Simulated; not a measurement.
# Ni3Sn4: the cost of one run

Program: an electronic-structure code. Level of theory: DFT LDA, scalar-relativistic, plane waves, PAW. These are calculated values, not measurements.

**1. The structure to begin with**

The structure is monoclinic, space group C2/m (No. 12). Conventional cell: a = 12.214 Å, b = 4.060 Å, c = 5.219 Å, α = 90.00°, β = 105.00°, γ = 90.00°. Around Ni (site symmetry 2/m) lie 6 Sn at 2.54 to 2.61 Å and 2 Ni at 2.75 Å. Ni (site symmetry m) is surrounded by 3 Ni at 2.65 to 2.75 Å and 7 Sn at 2.65 to 2.77 Å. Sn (site symmetry m) has 5 Ni at 2.54 to 2.68 Å as nearest neighbours. Sn (site symmetry m) has 5 Ni at 2.61 to 2.77 Å and 1 Sn at 2.93 Å as nearest neighbours.

Structure file:

```cif
data_structure
_symmetry_space_group_name_H-M 'C2/m'
_symmetry_Int_Tables_number 12
_cell_length_a 12.2140
_cell_length_b 4.0600
_cell_length_c 5.2190
_cell_angle_alpha 90.000
_cell_angle_beta 105.000
_cell_angle_gamma 90.000
_cell_volume 249.99
loop_
_atom_site_label
_atom_site_type_symbol
_atom_site_symmetry_multiplicity
_atom_site_Wyckoff_symbol
_atom_site_fract_x
_atom_site_fract_y
_atom_site_fract_z
_atom_site_occupancy
Ni1 Ni 2 a 0.00000 0.00000 0.00000 1
Ni2 Ni 4 i 0.21470 0.00000 0.33690 1
Sn1 Sn 4 i 0.17180 0.00000 0.81230 1
Sn2 Sn 4 i 0.42860 0.00000 0.68640 1
```

The structure rests on an entry of the Crystallography Open Database; cell or positions may have been set otherwise for this series.

**2. Relaxing cell and atoms: Ni3Sn4, no spin**

File input.yaml:

```yaml
crystal:
  lattice:
    - [6.107, -2.03, 0.0]
    - [6.107, 2.03, 0.0]
    - [-1.3507765964, 0.0, 5.0411668874]
  atoms:
    - { symbol: Ni, position: [0.0, 0.0, 0.0] }
    - { symbol: Ni, position: [0.2147, 0.2147, 0.3369] }
    - { symbol: Ni, position: [0.7853, 0.7853, 0.6631] }
    - { symbol: Sn, position: [0.1718, 0.1718, 0.8123] }
    - { symbol: Sn, position: [0.8282, 0.8282, 0.1877] }
    - { symbol: Sn, position: [0.4286, 0.4286, 0.6864] }
    - { symbol: Sn, position: [0.5714, 0.5714, 0.3136] }
scf:
  occupations: { method: gaussian, width: 0.1 }
output:
  forces: true
  stress: true
  eigenvalues: true
  write_density: true
  write_potential: true
  elf: true
  volumetric_format: npy
kpoints:
  mp_grid: { grid: [12, 12, 10] }
hamiltonian:
  xc: lda
relax:
  f_tol: 0.003
  max_steps: 60
  cell: { stress_tol: 0.02 }
```

Command:

```bash
dft run input.yaml --threads 8 --pin off --max-ram 24576MiB --backend cpu --events-out ev --progress --plain --runs-dir out
```

Q: Estimate wall time and peak memory on 8 threads of Intel Xeon Platinum 8259CL at 2.50GHz (Skylake/Cascade Lake), shared host.

About 4.8 min, with a peak of 2.4 GiB.
